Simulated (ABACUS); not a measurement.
## DyAgB4F16 in ABACUS: the effect of strain along c

The system is DyAgB4F16.

```xyz
22
Lattice="5.4045 -0.1268 -0.0447 0.1477 6.8636 0.0983 0.4978 1.1834 8.8557" Properties=species:S:1:pos:R:3 pbc="T T T"
Dy    3.0456    0.6820    4.1627
Ag    0.6501    7.7734    8.8336
B     5.4938    1.7303    2.8074
B     3.4135    2.4331    7.0760
B     2.7904    5.7893    2.0496
B     5.8158    5.7290    5.8969
F     1.2970    2.0977    3.5402
F     5.1357    0.3480    3.0602
F     0.2163    2.1355    1.6117
F     4.4063    2.4326    3.4001
F     3.0397    3.7193    7.2383
F     4.7965    2.2159    7.1702
F     2.7277    1.5064    7.8483
F     3.0626    2.0643    5.7296
F     1.5764    5.3530    1.6253
F     2.6429    0.3933    2.0121
F     2.9591    5.4495    3.3845
F     3.8647    5.3498    1.3586
F     0.4085    4.6569    5.3874
F     1.4985    6.7015    5.3843
F     0.5306    5.8749    7.2225
F     4.5779    6.4773    5.5538
```

The cell was built by a generator and needn't be a form met in nature.

The cell isn't the ideal one: cell strained by -0.06 along c.

Alike in all runs:

```yaml
Program: ABACUS 3.10.1
Task: single point
Functional: PBE
Potentials_or_basis: PseudoDojo NC SR 0.4.1 PBE standard, lanthanides 3+ (f in core)
Cutoff: 1361 eV
Density_cutoff: 5442 eV
Basis: DZP LCAO (the cutoffs set its grid)
k_mesh: 4 × 3 × 2
Occupations: fermi-dirac, width 0.05 eV
Spin: no spin polarisation
Radial_cutoff_of_the_potentials_pseudo_rcut: 10 bohr
SCF_threshold_on_the_density: 1e-07
Max_SCF_steps: 100
Eigensolver: genelpa
Mixing: broyden
Mixing_share: 0.7
```

```tsv
strain along c	gap on the mesh (eV)	largest force (eV/Å)
-0.06	4.41	5.05
-0.03	4.38	2.77
0	4.35	0.96
0.03	4.31	0.72
0.06	?	?
```

What does the run with strain along c 0.06 give?

gap on the mesh 4.28 eV; largest force 1.74 eV/Å.

Worked out: A straight line through the other rows of the gap on the mesh, of slope -1.1 eV per unit of strain along c, extrapolates to 4.28 eV, against the run's 4.28. A parabola through the other rows of the largest force, of slope 35.7 eV/Å per unit of strain along c there, extrapolates to 1.23 eV/Å, against the run's 1.74.

Caveats: the atomic orbitals were generated for these runs and aren't a published set; spin-orbit coupling is left out, which moves the levels of the heavy elements; an odd mesh through Γ misses points on the zone boundary, where band edges often lie; the 4f electrons are frozen in the core as for a trivalent ion, so they carry no moment and show no levels; the basis of atomic orbitals isn't converged, which shifts pressures, moduli and gaps; forces of over 1 eV/Å show positions far from the minimum, so gaps and moduli don't describe the material at rest (some runs).

Cost: 5 timed runs behind this (PBE single point; inputs of 22 atoms) needed 26 to 28 s of wall time each (median 26 s), on 8 MPI ranks of Intel Xeon 6975P-C (Granite Rapids). Launch command: `OMP_NUM_THREADS=1 mpirun -np 8 abacus > log`. The hosts were shared with other jobs.
